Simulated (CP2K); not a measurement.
# RbLi (SMILES [Li][Rb]): PBE/TZV2P-MOLOPT-PBE-GTH (core potential)

What is the energy change on altering one bond length of RbLi at PBE/TZV2P-MOLOPT-PBE-GTH (core potential)? 

Program for the calculation: CP2K 2026.2.

1 further run of the same task is left out (set aside as unsound or not needed).

### Step 1. The structure to begin with

RbLi has 2 atoms, charge 0, and is taken as a singlet. As SMILES, `[Li][Rb]`. The shape is that of a PBE0-D4/def2-TZVP optimisation.

Bond lengths: Li1–Rb2 3.553 Å.

### Step 2. A single-point energy at PBE/TZV2P-MOLOPT-PBE-GTH (core potential)

molecule.xyz

```xyz
2

Li     0.000000     0.000000    -0.201360
Rb     0.000000     0.000000     3.351730
```

mol.inp

```
&GLOBAL
 PROJECT_NAME mol
 RUN_TYPE ENERGY
 PRINT_LEVEL MEDIUM
&END

&FORCE_EVAL
 METHOD Quickstep
 &DFT
  BASIS_SET_FILE_NAME BASIS_MOLOPT_UZH
  POTENTIAL_FILE_NAME POTENTIAL_UZH
  CHARGE 0
  MULTIPLICITY 1
  &QS
   METHOD GPW
   EPS_DEFAULT 1.0E-10
  &END
  &MGRID
   CUTOFF 400
   REL_CUTOFF 50
   NGRIDS 4
  &END
  # isolated system
  &POISSON
   PERIODIC NONE
   POISSON_SOLVER MULTIPOLE
  &END
  # SCF settings
  &SCF
   SCF_GUESS ATOMIC
   EPS_SCF 1.0E-06
   MAX_SCF 40
   &OT ON
    MINIMIZER DIIS
    PRECONDITIONER FULL_ALL
   &END
   &OUTER_SCF
    EPS_SCF 1.0E-06
    MAX_SCF 8
   &END
  &END
  # exchange and correlation
  &XC
   &XC_FUNCTIONAL PBE
   &END
  &END
  # extra output
  &PRINT
   &MOMENTS
    PERIODIC F
    REFERENCE COM
    MAX_MOMENT 1
   &END
   &MO_CUBES
    NLUMO 3
    NHOMO -1
    WRITE_CUBE F
   &END
   &HIRSHFELD OFF
   &END
  &END
 &END
 # structure
 &SUBSYS
  &CELL
   ABC [angstrom] 9.4 9.4 13
   PERIODIC NONE
  &END
  &TOPOLOGY
   COORD_FILE_NAME molecule.xyz
   COORD_FILE_FORMAT XYZ
   &CENTER_COORDINATES
   &END
  &END
  &KIND Li
   BASIS_SET TZV2P-MOLOPT-PBE-GTH-q3
   POTENTIAL GTH-PBE-q3
  &END
  &KIND Rb
   BASIS_SET TZV2P-MOLOPT-PBE-GTH-q9
   POTENTIAL GTH-PBE-q9
  &END
 &END
&END
```

Command:

```
OMP_NUM_THREADS=1 cp2k.psmp mol.inp > mol.out
```

Log:

```text
CP2K| version string:                                       CP2K version 2026.2
[...]
 GLOBAL| Method name                                                        CP2K
[...]
 GLOBAL| Run type                                                         ENERGY
[...]
 DFT| Spin restricted Kohn-Sham (RKS) calculation                            RKS
 DFT| Multiplicity                                                             1
[...]
 DFT| Charge                                                                   0
[...]
 FUNCTIONAL| PBE:
 QS| Method:                                                                 GPW
[...]
 QS| Density cutoff [a.u.]:                                                200.0
[...]
 QS| Relative density cutoff [a.u.]:                                        25.0
[...]
                             - Atoms:                                          2
[...]
                             - Spherical basis functions:                     38
[...]
 Number of electrons:                                                         12
[...]
     1 OT DIIS     0.15E+00    1.3     0.34908261       -30.5721978272 -3.06E+01
[...]
    15 OT DIIS     0.15E+00    1.4     0.00000011       -31.4770079658 -6.83E-11
  *** SCF run converged in    15 steps ***
[...]
  Overlap energy of the core charge distribution:               0.00000000000000
  Self energy of the core charge distribution:                -53.35009448871220
  Core Hamiltonian energy:                                     10.62210999961156
  Hartree energy:                                              16.70524398994363
  Exchange-correlation energy:                                 -5.45426746665848
  Total energy:                                               -31.47700796581549
[...]
                     Mulliken Population Analysis
 #  Atom  Element  Kind  Atomic population                           Net charge
       1     Li       1          3.211163                             -0.211163
       2     Rb       2          8.788837                              0.211163
 # Total charge                             12.000000                  0.000000
[...]
  Dipole moment [Debye]
    X=  0.7112935E-07 Y=  0.2006147E-06 Z=  0.3333549E+01  Total=      3.3335488
[...]
 HOMO - LUMO gap [eV] :    1.071760
 ENERGY| Total FORCE_EVAL ( QS ) energy [hartree]            -31.477007965815492
[...]
```

Wall time 78 s (1 thread of Arm Neoverse V2, shared host); peak memory 0.92 GiB.

### Step 3. The distorted shape at the same level

molecule.xyz

```xyz
2

Li     0.000000     0.000000    -0.734370
Rb     0.000000     0.000000     3.351730
```

qs.inp

```
&GLOBAL
   PROJECT qs
   RUN_TYPE ENERGY
   PRINT_LEVEL MEDIUM
&END GLOBAL
&FORCE_EVAL
   METHOD Quickstep
   &DFT
      BASIS_SET_FILE_NAME BASIS_MOLOPT_UZH
      POTENTIAL_FILE_NAME POTENTIAL_UZH
      CHARGE 0
      MULTIPLICITY 1
      &QS
         METHOD GPW
         EPS_DEFAULT 1.0E-10
      &END QS
      &MGRID
         CUTOFF 400
         REL_CUTOFF 50
         NGRIDS 4
      &END MGRID
      &POISSON
         PERIODIC NONE
         POISSON_SOLVER MULTIPOLE
      &END POISSON
      &SCF
         SCF_GUESS ATOMIC
         EPS_SCF 1.0E-06
         MAX_SCF 150
         ADDED_MOS 10
         &DIAGONALIZATION
            ALGORITHM STANDARD
         &END DIAGONALIZATION
         &MIXING
            METHOD PULAY_MIXING
            ALPHA 0.3
            NBUFFER 8
         &END MIXING
      &END SCF
      &XC
         &XC_FUNCTIONAL PBE
         &END XC_FUNCTIONAL
      &END XC
      &PRINT
         &MOMENTS
            PERIODIC F
            REFERENCE COM
            MAX_MOMENT 1
         &END MOMENTS
         &MO ON
            ENERGIES T
            OCCUPATION_NUMBERS T
            NDIGITS 6
            &EACH
               QS_SCF 0
            &END EACH
            ADD_LAST NUMERIC
         &END MO
         &HIRSHFELD OFF
         &END HIRSHFELD
      &END PRINT
   &END DFT
   &SUBSYS
      &CELL
         ABC [angstrom] 9.4 9.4 13.5
         PERIODIC NONE
      &END CELL
      &TOPOLOGY
         COORD_FILE_NAME molecule.xyz
         COORD_FILE_FORMAT XYZ
         &CENTER_COORDINATES
         &END CENTER_COORDINATES
      &END TOPOLOGY
      &KIND Li
         BASIS_SET TZV2P-MOLOPT-PBE-GTH-q3
         POTENTIAL GTH-PBE-q3
      &END KIND
      &KIND Rb
         BASIS_SET TZV2P-MOLOPT-PBE-GTH-q9
         POTENTIAL GTH-PBE-q9
      &END KIND
   &END SUBSYS
&END FORCE_EVAL
```

Command:

```
OMP_NUM_THREADS=1 cp2k.psmp -i qs.inp > qs.out 2>&1
```

Log:

```text
CP2K| version string:                                       CP2K version 2026.2
[...]
 GLOBAL| Method name                                                        CP2K
[...]
 GLOBAL| Run type                                                         ENERGY
[...]
 DFT| Spin restricted Kohn-Sham (RKS) calculation                            RKS
 DFT| Multiplicity                                                             1
[...]
 DFT| Charge                                                                   0
[...]
 FUNCTIONAL| PBE:
 QS| Method:                                                                 GPW
[...]
 QS| Density cutoff [a.u.]:                                                200.0
[...]
 QS| Relative density cutoff [a.u.]:                                        25.0
[...]
                             - Atoms:                                          2
[...]
                             - Spherical basis functions:                     38
[...]
 Number of electrons:                                                         12
[...]
     1 NoMix/Diag. 0.30E+00    1.6     0.47614159       -31.4443381278 -3.14E+01
[...]
    15 Pulay/Diag. 0.30E+00    1.8     0.00000073       -31.4734563039 -2.05E-07
  *** SCF run converged in    15 steps ***
[...]
  Overlap energy of the core charge distribution:               0.00000000000000
  Self energy of the core charge distribution:                -53.35009448871220
  Core Hamiltonian energy:                                     10.59498153020933
  Hartree energy:                                              16.72182889813904
  Exchange-correlation energy:                                 -5.44017224348957
  Total energy:                                               -31.47345630385341
[...]
                     Mulliken Population Analysis
 #  Atom  Element  Kind  Atomic population                           Net charge
       1     Li       1          3.177763                             -0.177763
       2     Rb       2          8.822237                              0.177763
 # Total charge                             12.000000                 -0.000000
[...]
  Dipole moment [Debye]
    X= -0.1625651E-10 Y= -0.1636148E-10 Z=  0.3743386E+01  Total=      3.7433857
 ENERGY| Total FORCE_EVAL ( QS ) energy [hartree]            -31.473456303853407
[...]
```

Wall time 28 s (1 thread of Arm Neoverse V2, shared host); peak memory 1.7 GiB.

### Step 4. What came out

Level: PBE/TZV2P-MOLOPT-PBE-GTH (core potential).

```
                                                           quantity         value
                                          first shape: total energy  -31.47701 Eh
                                         first shape: dipole moment        3.33 D
                                           first shape: HOMO energy      -2.55 eV
                                           first shape: LUMO energy      -1.48 eV
                                         first shape: HOMO–LUMO gap       1.07 eV
                                      distorted shape: total energy  -31.47346 Eh
                                     distorted shape: dipole moment        3.74 D
                                       distorted shape: HOMO energy      -2.48 eV
                                       distorted shape: LUMO energy      -1.63 eV
                                     distorted shape: HOMO–LUMO gap       0.85 eV
energy change with the Li1–Rb2 bond stretched from 3.553 to 4.086 Å      0.097 eV
```

What this shows: With the Li1–Rb2 bond stretched from 3.553 to 4.086 Å the energy rises by 0.10 eV (9.3 kJ/mol). The first shape isn't relaxed at this level, so the change isn't measured from a minimum.
